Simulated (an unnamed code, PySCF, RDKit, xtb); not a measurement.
# Solving B2SiC, step by step, part 2 of 2

Task: start from the formula B2SiC, draw up candidate structures, narrow them down in stages, and characterise the one that lies lowest at 1000 K.

xtb, the unnamed code and PySCF; isolated molecules.

## (12) The ranking

Energies in kcal/mol from c269; G adds the thermal terms to the CCSD(T)/def2-TZVPP energy.

```
  label               SMILES     spin  r2SCAN-D4/def2-SVP, relaxed  HF/def2-TZVPP  MP2/def2-TZVPP  CCSD(T)/def2-TZVPP     G  share at equilibrium     T1
   c269         B1=C2[Si]B12  singlet                          0.0            0.0             0.0                 0.0   0.0                54.5 %  0.025
 c956ar    [B]1[C][B][Si]1 ‡  singlet                          3.8           11.5             4.0                 1.1   0.4                45.5 %  0.044
  c215b         B1=C2[Si]B12  triplet                          6.7           -8.6            20.4                21.0  17.6               < 0.1 %  0.028
c956art  [B]1[C]2[B][Si]12 ‡  triplet                          4.7          -12.3            19.4                20.3  18.6               < 0.1 %  0.031
```

‡ marks the bonded skeleton alone, with all bonds drawn single: no Lewis structure was assigned that passes a check against the bond lengths.

Lowest found: c269, `B1=C2[Si]B12`, a singlet of point group Cs. Bond lengths: C1–B2 1.592 Å, C1–B3 1.398 Å, B2–B3 1.553 Å, C1–Si4 1.865 Å, B2–Si4 1.990 Å. Angles: C1–B2–B3 52.8°, C1–B2–Si4 61.6°, B3–B2–Si4 114.3°, B2–C1–B3 62.2°, B2–C1–Si4 69.8°, B3–C1–Si4 131.9°, C1–B3–B2 65.1°, C1–Si4–B2 48.7°.

```xyz
4

C     0.0634   -1.1235   -0.4757
B     0.1982   -0.8231    1.0823
B     1.2202   -1.5614    0.1758
Si   -1.4410   -0.2078    0.1374
```

## (13) Density, orbitals and dipole (PBE0/def2-TZVPD)

File input.yaml:

```yaml
crystal:
  periodic: [false, false, false]
  atoms:
    - {symbol: C, position_ang: [0.063386, -1.123496, -0.475662]}
    - {symbol: B, position_ang: [0.198246, -0.823143, 1.082318]}
    - {symbol: B, position_ang: [1.220167, -1.561389, 0.175802]}
    - {symbol: Si, position_ang: [-1.441028, -0.207763, 0.137372]}
basis:
  gaussian: {orbitals: def2-TZVPD}
hamiltonian: {xc: {name: PBE0}}
output: {forces: true, orbitals: {seedname: orbitals}}
```

On the command line:

```console
$ dft run input.yaml --threads 1 --pin off --max-ram 2610MiB --events-out events.jsonl --progress --plain --runs-dir runs
```

The program printed (excerpt; [...] marks lines left out):

```text
Warning: RAYON_NUM_THREADS=1 ignored (pool sized by the plan → 1); use --threads N
Functional definition: PBE0
  name "PBE0"
[...]
800 factors; their error is unknown
[...]
mean field -10255.42982289 eV, -376.8800946111 hartree, gradient 5.7e-5 eV, S^2 0.000000; 0 other end points of the search recorded, 0 dependent functions left out
[...]
reference -10255.42985096 eV, -376.8800956426 hartree; 15, 15 occupied and 139, 139 virtual orbitals, 800 factors
Total energy: -10255.42985096 eV, -376.8800956426 hartree
Atom 0 at     0.063386    -1.123496    -0.475662 Å, force     0.369599    -0.110394     0.332631 eV/Å
Atom 1 at     0.198246    -0.823143     1.082318 Å, force     0.174320    -0.177632    -0.372682 eV/Å
Atom 2 at     1.220167    -1.561389     0.175802 Å, force    -0.967318     0.496365     0.004315 eV/Å
Atom 3 at    -1.441028    -0.207763     0.137372 Å, force     0.423399    -0.208340     0.035736 eV/Å
Dipole moment:    -0.051986     0.023337    -0.013851 e Å
```

It took 5.1 s on 1 thread of Arm Neoverse V1, shared host.

## (14) Frequencies after a tight-binding relaxation (GFN2-xTB)

File start.xyz:

```xyz
4
c269
C      0.063386    -1.123496    -0.475662
B      0.198246    -0.823143     1.082318
B      1.220167    -1.561389     0.175802
Si    -1.441028    -0.207763     0.137372
```

On the command line:

```console
$ xtb start.xyz --gfn 2 --ohess tight
```

The program printed (excerpt; [...] marks lines left out):

```text
* xtb version 6.7.1
[...]
          :  # basis functions                  22          :
[...]
          :  # electrons                        14          :
[...]
          :  Hamiltonian                  GFN2-xTB          :
[...]
          :  net charge                          0          :
          :  unpaired electrons                  0          :
[...]
   *** convergence criteria satisfied after 22 iterations ***
[...]
   *** GEOMETRY OPTIMIZATION CONVERGED AFTER 8 ITERATIONS ***
[...]
   *** convergence criteria satisfied after 3 iterations ***
[...]
         ::                     SUMMARY                     ::
         :::::::::::::::::::::::::::::::::::::::::::::::::::::
         :: total energy              -6.033155602891 Eh    ::
         :: gradient norm              0.000050446287 Eh/a0 ::
         :: HOMO-LUMO gap              1.457751307071 eV    ::
         ::.................................................::
         :: SCC energy                -6.117921858161 Eh    ::
         :: -> isotropic ES            0.025619743646 Eh    ::
         :: -> anisotropic ES         -0.000765960926 Eh    ::
         :: -> anisotropic XC         -0.011254471387 Eh    ::
         :: -> dispersion             -0.002337108620 Eh    ::
         :: repulsion energy           0.084766255270 Eh    ::
         :: add. restraining           0.000000000000 Eh    ::
         :: total charge               0.000000000000 e     ::
         :::::::::::::::::::::::::::::::::::::::::::::::::::::
[...]
         7        2.0000           -0.2657388              -7.2311 (HOMO)
         8                         -0.2121671              -5.7734 (LUMO)
[...]
     #   Z          covCN         q      C6AA      α(0)
     1   6          2.538    -0.354    38.259    10.108
     2   5          2.676     0.005    21.649     7.821
     3   5          1.924     0.108    40.558    13.402
     4  14          1.860     0.240   191.772    29.430
[...]
molecular dipole:
                 x           y           z       tot (Debye)
 q only:       -0.425       0.351       0.562
   full:        0.068       0.020       0.231       0.613
molecular quadrupole (traceless):
[...]
          | TOTAL ENERGY               -6.033155602796 Eh   |
          | TOTAL ENTHALPY             -6.017591973850 Eh   |
          | TOTAL FREE ENERGY          -6.048527966117 Eh   |
          | GRADIENT NORM               0.000050025491 Eh/α |
[...]
```

## (15) Electronic excitations (TD-CAM-B3LYP/def2-SVPD)

An in-house driver calls PySCF's response routines at TD-CAM-B3LYP/def2-SVPD; it has no typed input.

The program printed:

```text
coarse grid: 4888 points
cycle   1  E = -376.7608863981  dE =  7.623e-01  |g| = 3.620e-01  |ddm| = 3.018e+00
cycle   2  E = -376.7510254545  dE =  9.861e-03  |g| = 4.315e-01  |ddm| = 1.002e+00
cycle   3  E = -376.8073543576  dE = -5.633e-02  |g| = 6.474e-02  |ddm| = 4.987e-01
cycle   4  E = -376.8089057111  dE = -1.551e-03  |g| = 3.825e-02  |ddm| = 1.564e-01
cycle   5  E = -376.8096530119  dE = -7.473e-04  |g| = 5.793e-03  |ddm| = 9.304e-02
cycle   6  E = -376.8097291555  dE = -7.614e-05  |g| = 5.081e-03  |ddm| = 3.621e-02
cycle   7  E = -376.8097494984  dE = -2.034e-05  |g| = 1.879e-03  |ddm| = 1.832e-02
cycle   8  E = -376.8097546013  dE = -5.103e-06  |g| = 5.925e-04  |ddm| = 9.940e-03
final grid: 45552 points
cycle   9  E = -376.8673692950  dE = -1.116e-05  |g| = 1.769e-03  |ddm| = 3.952e-02
cycle  10  E = -376.8673688697  dE =  4.252e-07  |g| = 2.345e-03  |ddm| = 6.693e-03
cycle  11  E = -376.8673705149  dE = -1.645e-06  |g| = 3.252e-04  |ddm| = 2.781e-03
cycle  12  E = -376.8673705782  dE = -6.323e-08  |g| = 1.758e-04  |ddm| = 9.315e-04
cycle  13  E = -376.8673706013  dE = -2.316e-08  |g| = 6.457e-05  |ddm| = 3.788e-04
cycle  14  E = -376.8673706068  dE = -5.531e-09  |g| = 4.004e-05  |ddm| = 2.572e-04
cycle  15  E = -376.8673706089  dE = -2.027e-09  |g| = 1.123e-05  |ddm| = 1.570e-04
cycle  16  E = -376.8673706092  dE = -2.934e-10  |g| = 3.489e-06  |ddm| = 6.807e-05
converged SCF energy = -376.8673706092

Static polarisability (au): isotropic 67.968, principal 48.097 62.783 93.025

Singlet excitations
state   eV       nm        f      main configurations
  1   2.3481    528.0   0.01135   H->L 0.67, H-1->L 0.31
  2   2.6321    471.0   0.00927   H->L+1 0.96
  3   3.1607    392.3   0.02344   H-1->L 0.64, H->L 0.31
  4   3.6195    342.5   0.00870   H-1->L+1 0.92
  5   3.9199    316.3   0.00025   H-3->L 0.97
  6   4.5379    273.2   0.00850   H->L+2 0.90
  7   4.8749    254.3   0.04061   H-2->L 0.72, H-3->L+1 0.23
  8   5.1699    239.8   0.02482   H-2->L+1 0.68, H-1->L+2 0.24

Triplet excitations (Tamm-Dancoff, eV): 1.0201 1.9242 1.9768
```

The roots found:

| excited state | energy (eV) | strength |
| --- | --- | --- |
| 1 | 2.348 | 0.0114 |
| 2 | 2.632 | 0.0093 |
| 3 | 3.161 | 0.0234 |
| 4 | 3.619 | 0.0087 |
| 5 | 3.920 | 0.0003 |
| 6 | 4.538 | 0.0085 |
| 7 | 4.875 | 0.0406 |
| 8 | 5.170 | 0.0248 |

## (16) NMR shieldings (GIAO PBE0/pcSseg-1)

An in-house driver calls PySCF's response routines at GIAO PBE0/pcSseg-1; it has no typed input.

The program printed:

```text
coarse grid: 4888 points
cycle   1  E = -376.7409866361  dE =  7.043e-01  |g| = 4.267e-01  |ddm| = 2.226e+00
cycle   2  E = -376.6199355976  dE =  1.211e-01  |g| = 7.280e-01  |ddm| = 1.226e+00
cycle   3  E = -376.7936407942  dE = -1.737e-01  |g| = 1.195e-01  |ddm| = 8.422e-01
cycle   4  E = -376.7968759757  dE = -3.235e-03  |g| = 6.887e-02  |ddm| = 1.636e-01
cycle   5  E = -376.7986147727  dE = -1.739e-03  |g| = 1.251e-02  |ddm| = 9.640e-02
cycle   6  E = -376.7986551249  dE = -4.035e-05  |g| = 6.954e-03  |ddm| = 2.009e-02
cycle   7  E = -376.7986730748  dE = -1.795e-05  |g| = 1.628e-03  |ddm| = 1.015e-02
cycle   8  E = -376.7986741686  dE = -1.094e-06  |g| = 5.613e-04  |ddm| = 2.727e-03
final grid: 45552 points
cycle   9  E = -376.8203828184  dE = -1.218e-05  |g| = 3.506e-03  |ddm| = 1.339e-02
cycle  10  E = -376.8203763650  dE =  6.453e-06  |g| = 5.759e-03  |ddm| = 9.302e-03
cycle  11  E = -376.8203860981  dE = -9.733e-06  |g| = 1.104e-03  |ddm| = 6.035e-03
cycle  12  E = -376.8203864428  dE = -3.447e-07  |g| = 3.748e-04  |ddm| = 1.318e-03
cycle  13  E = -376.8203864897  dE = -4.685e-08  |g| = 1.119e-04  |ddm| = 4.914e-04
cycle  14  E = -376.8203864935  dE = -3.819e-09  |g| = 4.401e-05  |ddm| = 1.598e-04
cycle  15  E = -376.8203864942  dE = -6.789e-10  |g| = 8.302e-06  |ddm| = 6.793e-05
converged SCF energy = -376.8203864942

GIAO shielding tensors (ppm)
atom      isotropic    diamagn.    paramagn.     s11        s22        s33       span
  0 C     -143.159     268.469    -411.628   -225.036   -215.790     11.348    236.384
  1 B      -67.458     205.280    -272.737   -209.402    -73.674     80.703    290.105
  2 B     -103.692     208.833    -312.525   -364.047    -45.783     98.754    462.800
  3 Si      74.823     877.071    -802.248   -703.650    -38.589    966.709   1670.359
```

Isotropic shieldings, averaged over atoms that the bond graph makes equivalent (absolute, not shifts):

| atoms | shielding (ppm) |
| --- | --- |
| C1 | -143.2 |
| B2 | -67.5 |
| B3 | -103.7 |
| Si4 | 74.8 |

## (17) The cation at the same geometry (PBE0/def2-TZVPD)

File input.yaml:

```yaml
crystal:
  periodic: [false, false, false]
  atoms:
    - symbol: C
      position_ang: [0.063386, -1.123496, -0.475662]
    - symbol: B
      position_ang: [0.198246, -0.823143, 1.082318]
    - symbol: B
      position_ang: [1.220167, -1.561389, 0.175802]
    - symbol: Si
      position_ang: [-1.441028, -0.207763, 0.137372]
basis:
  gaussian:
    orbitals: def2-TZVPD
hamiltonian:
  xc: {name: PBE0}
total_charge: 1
magnetization:
  spin_polarized: true
  initial_magnetization: 1
```

On the command line:

```console
$ dft run input.yaml --threads 1 --pin off --max-ram 2610MiB --events-out events.jsonl --progress --plain --runs-dir runs
```

The program printed:

```text
Warning: RAYON_NUM_THREADS=1 ignored (pool sized by the plan → 1); use --threads N
Functional definition: PBE0
  name "PBE0"
  parameter a = 0.25
  parameter kappa = 0.804
  parameter beta = 0.06672455060314922
  exchange = (1 - a)*pbe_x(kappa = kappa, mu = beta*pi^2/3) + a*exact_x
  correlation = pbe_c(beta = beta)
800 factors; their error is unknown
mean field evaluation 1: about -10224.7103 eV, gradient 6.3e1 eV
mean field evaluation 2: about -10135.2862 eV, gradient 1.1e2 eV
mean field evaluation 4: about -10240.0280 eV, gradient 2.9e1 eV
mean field evaluation 8: about -10246.5972 eV, gradient 3.7e-1 eV
mean field evaluation 16: about -10246.6179 eV, gradient 6.6e-2 eV
mean field evaluation 32: about -10246.6210 eV, gradient 2.5e-5 eV
mean field -10246.62097193 eV, -376.5563753093 hartree, gradient 1.3e-5 eV, S^2 0.833592; 4 other end points of the search recorded, 0 dependent functions left out
reference -10246.62100056 eV, -376.5563763613 hartree; 15, 14 occupied and 139, 140 virtual orbitals, 800 factors
Total energy: -10246.62100056 eV, -376.5563763613 hartree
```

Wall time 21 s (1 thread of Arm Neoverse V1, shared host); peak memory 0.41 GiB.

Difference from the parent: 8.81 eV.

## (18) The anion at the same geometry (PBE0/def2-TZVPD)

input.yaml, as its differences from that of step 17:

```diff
@@ -12,9 +12,6 @@
 basis:
-  gaussian:
-    orbitals: def2-TZVPD
-hamiltonian:
-  xc: {name: PBE0}
-total_charge: 1
-magnetization:
-  spin_polarized: true
-  initial_magnetization: 1
+  gaussian: {orbitals: def2-TZVPD}
+hamiltonian: {xc: {name: PBE0}}
+scf: {lower_state_search: "off"}
+total_charge: -1
+magnetization: {spin_polarized: true, initial_magnetization: 1}
```

On the command line:

```console
$ dft run input.yaml --threads 1 --pin off --max-ram 2610MiB --events-out events.jsonl --progress --plain --runs-dir runs
```

The program printed (excerpt; [...] marks lines left out):

```text
Warning: RAYON_NUM_THREADS=1 ignored (pool sized by the plan → 1); use --threads N
Functional definition: PBE0
  name "PBE0"
[...]
800 factors; their error is unknown
[...]
mean field -10257.26382258 eV, -376.9474928566 hartree, gradient 3.4e-6 eV, S^2 0.762181; 0 other end points of the search recorded, 0 dependent functions left out
reference -10257.26385111 eV, -376.9474939052 hartree; 16, 15 occupied and 138, 139 virtual orbitals, 800 factors
Total energy: -10257.26385111 eV, -376.9474939052 hartree
Checks for a lower state left out: stability, starts, cluster_reference, orbital_swaps, neighbouring_geometries, increment
```

Run time: 5.1 s. Hardware: 1 thread of Arm Neoverse V1, shared host.

Parent less the species with the added electron: 1.83 eV.

## (19) The triplet at the same geometry (PBE0/def2-TZVPD)

File input.yaml:

```yaml
crystal:
  periodic: [false, false, false]
  atoms:
    - {symbol: C, position_ang: [0.063386, -1.123496, -0.475662]}
    - {symbol: B, position_ang: [0.198246, -0.823143, 1.082318]}
    - {symbol: B, position_ang: [1.220167, -1.561389, 0.175802]}
    - {symbol: Si, position_ang: [-1.441028, -0.207763, 0.137372]}
basis:
  gaussian: {orbitals: def2-TZVPD}
magnetization: {spin_polarized: true, initial_magnetization: 2}
hamiltonian: {xc: pbe0}
```

On the command line:

```console
$ dft run input.yaml --threads 1 --pin off --max-ram 2610MiB --events-out events.jsonl --progress --plain --runs-dir runs
```

The program printed:

```text
Warning: RAYON_NUM_THREADS=1 ignored (pool sized by the plan → 1); use --threads N
Functional definition: PBE0
  name "PBE0"
  parameter a = 0.25
  parameter kappa = 0.804
  parameter beta = 0.06672455060314922
  exchange = (1 - a)*pbe_x(kappa = kappa, mu = beta*pi^2/3) + a*exact_x
  correlation = pbe_c(beta = beta)
800 factors; their error is unknown
mean field evaluation 1: about -10240.5417 eV, gradient 4.7e1 eV
mean field evaluation 2: about -10142.1789 eV, gradient 1.2e2 eV
mean field evaluation 4: about -10252.9789 eV, gradient 1.5e1 eV
mean field evaluation 8: about -10254.6485 eV, gradient 2.4e-1 eV
mean field evaluation 16: about -10254.6624 eV, gradient 1.9e-3 eV
mean field evaluation 32: about -10253.9796 eV, gradient 4.7e0 eV
mean field -10254.66242267 eV, -376.8518931733 hartree, gradient 1.8e-5 eV, S^2 2.019287; 2 other end points of the search recorded, 0 dependent functions left out
reference -10254.66245325 eV, -376.8518942970 hartree; 16, 14 occupied and 138, 140 virtual orbitals, 800 factors
Total energy: -10254.66245325 eV, -376.8518942970 hartree
```

Wall time 11 s (1 thread of Arm Neoverse V1, shared host).

It lies 0.77 eV above the singlet.

## (20) Stability of the closed-shell solution (PBE0/def2-SVP)

File geometry.xyz:

```xyz
4
CB2Si
C      0.063386    -1.123496    -0.475662
B      0.198246    -0.823143     1.082318
B      1.220167    -1.561389     0.175802
Si    -1.441028    -0.207763     0.137372
```

File calc.py:

```python
from pyscf import gto, dft

mol = gto.M(
    atom='geometry.xyz',
    max_memory=1860,
    basis='def2-svp',
    verbose=3,
    spin=0,
)

mf = dft.RKS(mol)
mf.xc = 'pbe0'
mf = mf.density_fit(auxbasis='def2-universal-jkfit')
mf.grids.level = 3
mf.max_cycle = 100
mf.kernel()
if not mf.converged:
    mf = mf.newton().run(mf.mo_coeff, mf.mo_occ)

e_final = mf.e_tot
print('E(%s) = %.9f' % ('PBE0', e_final))
mo_i, mo_e, stable_i, stable_e = mf.stability(internal=True, external=True, return_status=True)
print('stable: internal', stable_i, 'external', stable_e)
```

On the command line:

```console
$ OMP_NUM_THREADS=1 python calc.py
```

The program printed:

```text
converged SCF energy = -376.687397903013
E(PBE0) = -376.687397903
<class 'pyscf.df.df_jk.DFRKS'> wavefunction is stable in the internal stability analysis
<class 'pyscf.df.df_jk.DFRKS'> wavefunction is stable in the real -> complex stability analysis
<class 'pyscf.df.df_jk.DFRKS'> wavefunction has an RHF/RKS -> UHF/UKS instability
stable: internal True external False
```

The stability test flags a direction of broken symmetry, so one determinant of this kind may describe the structure poorly.

## (21) What came out

The summary covers parts 1 to 2.

| quantity | value |
| --- | --- |
| lowest structure found | B1=C2[Si]B12, singlet, Cs |
| next finalist | [B]1[C][B][Si]1 ‡, singlet, 0.4 kcal/mol higher in G |
| share at equilibrium, among the finalists | 54.5 % |
| funnel | 26 starts, 11 minima at GFN2-xTB, 10 screening runs, 1 rescued, 5 relaxed, 4 ranked |
| harmonic wavenumbers, lowest and highest (r2SCAN-D4/def2-SVP) | 254 and 1519 cm⁻¹ |
| rotational constants, same geometry | 1.158, 0.2061, 0.175 cm⁻¹ |
| dipole moment (PBE0/def2-TZVPD) | 0.28 D |
| HOMO energy (PBE0/def2-TZVPD) | -6.86 eV |
| LUMO energy (PBE0/def2-TZVPD) | -3.57 eV |
| HOMO–LUMO gap (PBE0/def2-TZVPD) | 3.28 eV |
| lowest excitation (TD-CAM-B3LYP/def2-SVPD) | 2.35 eV (f = 0.011) |
| strongest of the states computed, same level | 4.87 eV (f = 0.041) |
| lowest triplet excitation, same level, Tamm-Dancoff | 1.02 eV |
| vertical ionisation energy | 8.81 eV |
| vertical electron affinity | 1.83 eV |
| vertical triplet less singlet | +0.77 eV |

**Reading.** The search ends on `B1=C2[Si]B12`. Its margin of 0.4 kcal/mol is inside the likely error of CCSD(T)/def2-TZVPP with harmonic terms (about 2 kcal/mol), so the order of the first two is not settled. r2SCAN-D4/def2-SVP, relaxed and MP2/def2-TZVPP already put its bonding pattern lowest among the structures in one piece; HF/def2-TZVPP favours the triplet [B]1[C]2[B][Si]12 ‡. A large T1 diagnostic among the finalists warns that one reference determinant may not suffice. It concerns: the winner; the finalist [B]1[C][B][Si]1 ‡ (singlet). The stability test flags a direction of broken symmetry, so one determinant of this kind may describe the structure poorly. The search is not exhaustive (a finite list of starts, one conformer a finalist), so a lower isomer can't be ruled out. The lowest isomer need not be the one that is made and kept in a bottle, which depends on barriers.

‡ marks the bonded skeleton alone, with all bonds drawn single: no Lewis structure was assigned that passes a check against the bond lengths.
